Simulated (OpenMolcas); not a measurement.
# Si2H4F2 (SMILES F[SiH2][SiH2]F): UB3LYP/ANO-RCC-VDZP (DKH2, RICD fitting, scramble 0.25)

Aim: the energy along one coordinate of Si2H4F2. 

The results are computed with OpenMolcas 26.06.

1 further run of the same task is left out (set aside as unsound or not needed).

**1. Starting point**

Si2H4F2 has 8 atoms, charge 0, and is taken as a singlet. SMILES: `F[SiH2][SiH2]F`. Geometry: relaxed at PBE0-D4/def2-TZVP. This is one conformer, not always the lowest.

Bond lengths: F1–Si2 1.605 Å, Si2–Si3 2.350 Å, Si3–F4 1.605 Å, Si2–H5 1.485 Å, Si2–H6 1.487 Å, Si3–H7 1.487 Å, Si3–H8 1.485 Å. Some angles: F1–Si2–Si3 110.4°, Si2–Si3–F4 110.4°, F1–Si2–H5 108.0°, F1–Si2–H6 108.1°, Si3–Si2–H5 111.7°, Si3–Si2–H6 109.2°, Si2–Si3–H7 109.2°, Si2–Si3–H8 111.7°, F4–Si3–H7 108.1°, F4–Si3–H8 108.0°.

**2. An energy scan at UB3LYP/ANO-RCC-VDZP (DKH2, RICD fitting, scramble 0.25)**

The input, point1.xyz:

```xyz
8
R = 4.456
F     -3.330580    -0.366377     1.824269
Si    -1.753580    -0.444077     2.111169
Si    -1.037180    -2.681777     2.142869
F     -1.114780    -3.314177     0.669969
H      0.340100     1.914200    -1.037000
H     -1.495580     0.171523     3.440369
H      0.379020    -2.736177     2.594169
H     -1.872880    -3.514077     3.045569
```

The input, job.inp:

```
* F2H4Si2 Kohn-Sham DFT

&GATEWAY
 Coord=point1.xyz
 Basis=ANO-RCC-VDZP
 Group=NoSym
 RICD

&SEWARD

&SCF
 UHF
 KSDFT=B3LYP
 Scramble=0.25
 PrOrbitals=0
>>> ForEach K in (1, 2, 3, 4, 5, 6, 7, 8, 9)

&GATEWAY
 Coord=$CurrDir/point$K.xyz
 Basis=ANO-RCC-VDZP
 Group=NoSym
 RICD

&SEWARD

&SCF
 UHF
 KSDFT=B3LYP
 PrOrbitals=0
 FileOrb=$Project.UhfOrb
>>> EndDo
```

Started as:

```console
export MOLCAS_MEM=1860
pymolcas job.inp > job.log
```

What it wrote:

```text
--- Start Module: gateway ---

                                              &GATEWAY

                       available to each process: 1.9 GB of memory, 1 thread

++    Symmetry information:
      ---------------------

                    Character Table for C1

                             E
                    a        1  x, y, xy, Rz, z, xz, Ry, yz, Rx, I
--

++    Basis set information:
      ----------------------

      Basis set label: F.ANO-RCC...3S2P1D.

      Electronic valence basis set:
      ------------------
      Associated Effective Charge   9.000000 au
      Associated Actual Charge      9.000000 au
      Nuclear Model: Point charge

      Shell  nPrim  nBasis  Cartesian Spherical Contaminant
         s      14       3        X
         p       9       2        X
         d       4       1                 X

      Basis set label: SI.ANO-RCC...4S3P1D.

      Electronic valence basis set:
      ------------------
      Associated Effective Charge  14.000000 au
      Associated Actual Charge     14.000000 au
      Nuclear Model: Point charge

      Shell  nPrim  nBasis  Cartesian Spherical Contaminant
         s      17       4        X
         p      12       3        X
         d       5       1                 X

      Basis set label: F.ANO-RCC...3S2P1D.

      Electronic valence basis set:
      ------------------
      Associated Effective Charge   9.000000 au
      Associated Actual Charge      9.000000 au
      Nuclear Model: Point charge

      Shell  nPrim  nBasis  Cartesian Spherical Contaminant
         s      14       3        X
         p       9       2        X
         d       4       1                 X

      Basis set label: H.ANO-RCC...2S1P.

      Electronic valence basis set:
      ------------------
      Associated Effective Charge   1.000000 au
      Associated Actual Charge      1.000000 au
      Nuclear Model: Point charge

      Shell  nPrim  nBasis  Cartesian Spherical Contaminant
         s       8       2        X
         p       4       1        X
--

++    Molecular structure info:
      -------------------------

                    ************************************************
                    **** Cartesian Coordinates / bohr, angstrom ****
                    ************************************************

     Center  Label                x              y              z                     x              y              z
        1      F1              -6.293884      -0.692352       3.447369             -3.330580      -0.366377       1.824269
        2      SI2             -3.313786      -0.839184       3.989531             -1.753580      -0.444077       2.111169
        3      SI3             -1.959986      -5.067824       4.049436             -1.037180      -2.681777       2.142869
[... 4 lines of this table left out ...]
        8      H8              -3.539230      -6.640643       5.755291             -1.872880      -3.514077       3.045569

                    ***************************************
                    *    InterNuclear Distances / bohr    *
                    ***************************************

               1 F1            2 SI2           3 SI3           4 F4            5 H5            6 H6
    1 F1       0.000000
    2 SI2      3.032571        0.000000
    3 SI3      6.187884        4.440468        0.000000
    4 F4       7.302197        6.187979        3.032634        0.000000
    5 H5       9.794140        8.420619       10.877253       10.750922        0.000000
    6 H6       4.731242        2.810741        5.986275        8.444820        9.719418        0.000000
    7 H7       8.444736        5.986286        2.810712        4.731139       11.149850        6.730423
    8 H8       6.949589        6.068415        2.806727        4.727395       13.499424        7.040814

               7 H7            8 H8
    7 H7       0.000000
    8 H8       4.582320        0.000000

                    *******************************************
                    *    InterNuclear Distances / angstrom    *
                    *******************************************

               1 F1            2 SI2           3 SI3           4 F4            5 H5            6 H6
    1 F1       0.000000
    2 SI2      1.604767        0.000000
    3 SI3      3.274487        2.349795        0.000000
    4 F4       3.864156        3.274538        1.604801        0.000000
    5 H5       5.182835        4.456000        5.755994        5.689143        0.000000
    6 H6       2.503665        1.487380        3.167800        4.468806        5.143294        0.000000
    7 H7       4.468762        3.167806        1.487365        2.503611        5.900247        3.561587
    8 H8       3.677564        3.211267        1.485256        2.501630        7.143587        3.725838

               7 H7            8 H8
    7 H7       0.000000
    8 H8       2.424860        0.000000

                    **************************************
                    *    Valence Bond Angles / degree    *
                    **************************************
                          Atom centers                 Phi
                      7 H7       3 SI3      8 H8       109.32
--

            Nuclear Potential Energy            215.60375165 au

--- Stop Module: gateway /rc=_RC_ALL_IS_WELL_ ---
--- Module gateway spent 1 second ---

--- Start Module: seward ---

                                              &SEWARD

                       available to each process: 1.9 GB of memory, 1 thread

[... 53 lines left out ...]
      Nuclear repulsion energy =  215.60375165
[... 67 lines left out ...]
++ Convergence information
                               UHF B3LYP      iterations: Energy and convergence statistics
[... 60 lines left out ...]
       Convergence after  59 Iterations
[... 3 lines left out ...]
 *                                             SCF/KS-DFT Program, Final results                                             *
 *                                                       Final Results                                                       *
[... 95 lines left out ...]
      Title: Natural orbitals
[... 65 lines left out ...]
      Dipole Moment (debye):
[... 207 lines left out ...]
      Nuclear repulsion energy =  215.60375165
[... 66 lines left out ...]
++ Convergence information
                               UHF B3LYP      iterations: Energy and convergence statistics
[... 6 lines left out ...]
       Convergence after   2 Iterations
[... 3 lines left out ...]
 *                                             SCF/KS-DFT Program, Final results                                             *
 *                                                       Final Results                                                       *
[... 95 lines left out ...]
      Title: Natural orbitals
[... 50 lines left out ...]
      Dipole Moment (debye):
[... 210 lines left out ...]
      Nuclear repulsion energy =  222.37201132
[... 66 lines left out ...]
++ Convergence information
                               UHF B3LYP      iterations: Energy and convergence statistics
[... 12 lines left out ...]
       Convergence after   8 Iterations
[... 3 lines left out ...]
 *                                             SCF/KS-DFT Program, Final results                                             *
 *                                                       Final Results                                                       *
[... 32 lines left out ...]
      Mulliken charges per centre
      ---------------------------

                            F1                      SI2                     SI3                     F4                      H5                      H6
                     alpha        beta       alpha        beta       alpha        beta       alpha        beta       alpha        beta       alpha        beta
      Total        4.6865      4.6865      6.6666      6.6666      6.7010      6.7010      4.6849      4.6849      0.5827      0.5827      0.5600      0.5600
      Total              9.3729                 13.3331                 13.4021                  9.3698                  1.1654                  1.1200

      Charge           -0.3729                  0.6669                  0.5979                 -0.3698                 -0.1654                 -0.1200

                            H7                      H8
                     alpha        beta       alpha        beta
      Total        0.5593      0.5593      0.5590      0.5590
      Total              1.1187                  1.1180

      Charge           -0.1187                 -0.1180

      Total electronic charge=   50.000000

      Total            charge=   -0.000000
--

++    Static properties:
      ------------------

      LoProp Charges per center

                   F1       SI2      SI3      F4       H5       H6       H7       H8
      Nuclear      9.0000  14.0000  14.0000   9.0000   1.0000   1.0000   1.0000   1.0000
      Electronic  -9.4966 -13.2648 -13.3060  -9.4943  -1.1256  -1.1068  -1.1053  -1.1007

      Total       -0.4966   0.7352   0.6940  -0.4943  -0.1256  -0.1068  -0.1053  -0.1007
--

++    Natural Bond Order analysis
      ---------------------------
      Based on LoProp computed density
      -------------------------------------------------------------------------------------
      Atom A       Atom B       Bond Order
        SI2          SI3            0.804
      -------------------------------------------------------------------------------------
      NBO located      1.608 electrons involved in    1 bonds.
      NBO located      1.001 non-bonded electrons on atom F1
      NBO located      0.989 non-bonded electrons on atom F1
      NBO located      0.976 non-bonded electrons on atom F1
      NBO located      0.976 non-bonded electrons on atom SI2
      NBO located      0.996 non-bonded electrons on atom SI2
      NBO located      1.000 non-bonded electrons on atom SI2
      NBO located      1.000 non-bonded electrons on atom SI2
      NBO located      0.999 non-bonded electrons on atom SI2
      NBO located      0.981 non-bonded electrons on atom SI3
      NBO located      0.996 non-bonded electrons on atom SI3
      NBO located      1.000 non-bonded electrons on atom SI3
      NBO located      1.000 non-bonded electrons on atom SI3
      NBO located      0.999 non-bonded electrons on atom SI3
      NBO located      1.000 non-bonded electrons on atom F4
      NBO located      1.014 non-bonded electrons on atom F4
      NBO located      0.979 non-bonded electrons on atom F4
      The remaining   10.061 electrons are to be considered as diffuse
--

++    Molecular orbitals:
      -------------------

      Title: Natural orbitals

      Molecular orbitals for symmetry species 1: a

          Orbital            1         2         3         4         5         6         7         8         9        10
          Energy          -66.3370  -66.3282  -24.7069  -24.7055   -5.3539   -5.3492   -3.6892   -3.6855   -3.6853   -3.6842
          Occ. No.          2.0000    2.0000    2.0000    2.0000    2.0000    2.0000    2.0000    2.0000    2.0000    2.0000

[... 83 lines of this table left out ...]
       84 H8     2pz       -0.0001    0.0000    0.0001    0.0000    0.0005    0.0001   -0.0002   -0.0001   -0.0001    0.0000

          Orbital           11        12        13        14        15        16        17        18        19        20
          Energy           -3.6807   -3.6805   -1.2017   -1.2003   -0.5983   -0.5567   -0.4734   -0.4674   -0.4629   -0.4575
          Occ. No.          2.0000    2.0000    2.0000    2.0000    2.0000    2.0000    2.0000    2.0000    2.0000    2.0000

[... 83 lines of this table left out ...]
       84 H8     2pz       -0.0001   -0.0000   -0.0030   -0.0002   -0.0094    0.0102   -0.0010    0.0024    0.0010    0.0003

          Orbital           21        22        23        24        25        26        27        28        29        30
          Energy           -0.4560   -0.4331   -0.3649   -0.3563   -0.3048   -0.0402   -0.0227    0.0173    0.0252    0.0674
          Occ. No.          2.0000    2.0000    2.0000    2.0000    2.0000    0.0000    0.0000    0.0000    0.0000    0.0000

[... 83 lines of this table left out ...]
       84 H8     2pz        0.0007    0.0042    0.0017    0.0125   -0.0049    0.0138    0.0112    0.0051   -0.0052    0.0192

          Orbital           31        32        33        34        35        36        37        38        39        40
          Energy            0.0924    0.3798    0.4389    0.4096    0.2088    0.4180    0.4850    0.3250    0.4055    1.1850
          Occ. No.          0.0000    0.0000    0.0000    0.0000    0.0000    0.0000    0.0000    0.0000    0.0000    0.0000

[... 83 lines of this table left out ...]
       84 H8     2pz       -0.0141    0.0282   -0.1101   -0.1417    0.1352   -0.0230    0.1240   -0.0342    0.0295   -0.2364

          Orbital           41        42        43        44        45        46        47        48        49        50
          Energy            0.5779    1.7563    1.0389    2.5090    2.7371    1.6901    0.9063    1.2968    2.7960    2.9934
          Occ. No.          0.0000    0.0000    0.0000    0.0000    0.0000    0.0000    0.0000    0.0000    0.0000    0.0000

[... 83 lines of this table left out ...]
       84 H8     2pz       -0.0458    0.0892   -0.3018   -0.0156   -0.0957   -0.5740   -0.0630    0.2223    0.1669   -0.0380

          Orbital           51        52        53        54        55        56        57        58        59        60
          Energy            1.1473    1.0895    2.7767    0.7182    1.3761    0.4092    1.6636    2.1148    2.4914    0.3044
          Occ. No.          0.0000    0.0000    0.0000    0.0000    0.0000    0.0000    0.0000    0.0000    0.0000    0.0000

[... 83 lines of this table left out ...]
       84 H8     2pz        0.4753   -0.2876   -0.0429    0.0045    0.4750    0.0494   -0.5600    0.0185   -0.0585   -0.0669
--

++    Molecular properties:
      ---------------------

      Charge (e):
                      =   -0.0000
      Dipole Moment (debye):
      Origin of the operator (angstrom)=   -0.2356   -0.0153   -0.3999
                   X=  1.4413E+00               Y=  5.8286E-01               Z=  1.3393E+00           Total=  2.0520E+00
      Quadrupole Moment (debye*angstrom):
      Origin of the operator (angstrom)=   -0.2356   -0.0153   -0.3999
                  XX= -4.0607E+01              XY=  2.4021E+00              XZ=  5.4377E-01              YY= -3.9399E+01
                  YZ= -2.1343E+00              ZZ= -3.9178E+01
      In traceless form (debye*angstrom)
                  XX= -1.3190E+00              XY=  3.6032E+00              XZ=  8.1566E-01              YY=  4.9363E-01
                  YZ= -3.2014E+00              ZZ=  8.2541E-01
--

--- Stop Module: scf /rc=_RC_ALL_IS_WELL_ ---
--- Module scf spent 10 seconds ---

>>> END FOREACH

.##################.
.# Happy landing! #.
.##################.

    Timing: Wall=227.06 User=206.37 System=12.78
```

Wall time 3.8 min (1 thread of Intel Xeon Platinum 8259CL at 2.50GHz (Skylake/Cascade Lake), shared host); peak memory 0.089 GiB.

The scan, from its lowest point:

```csv
H5–Si2 (Å),energy (kJ/mol)
4.456,385.5
3.565,376.8
2.971,345.5
2.525,270.5
2.154,163.9
1.857,71.2
1.634,14.8
1.485,0.0
1.337,25.1
```

**3. What came out**

At UB3LYP/ANO-RCC-VDZP (DKH2, RICD fitting, scramble 0.25):

| quantity | value |
| --- | --- |
| lowest energy of the scan | -782.71945 Eh |
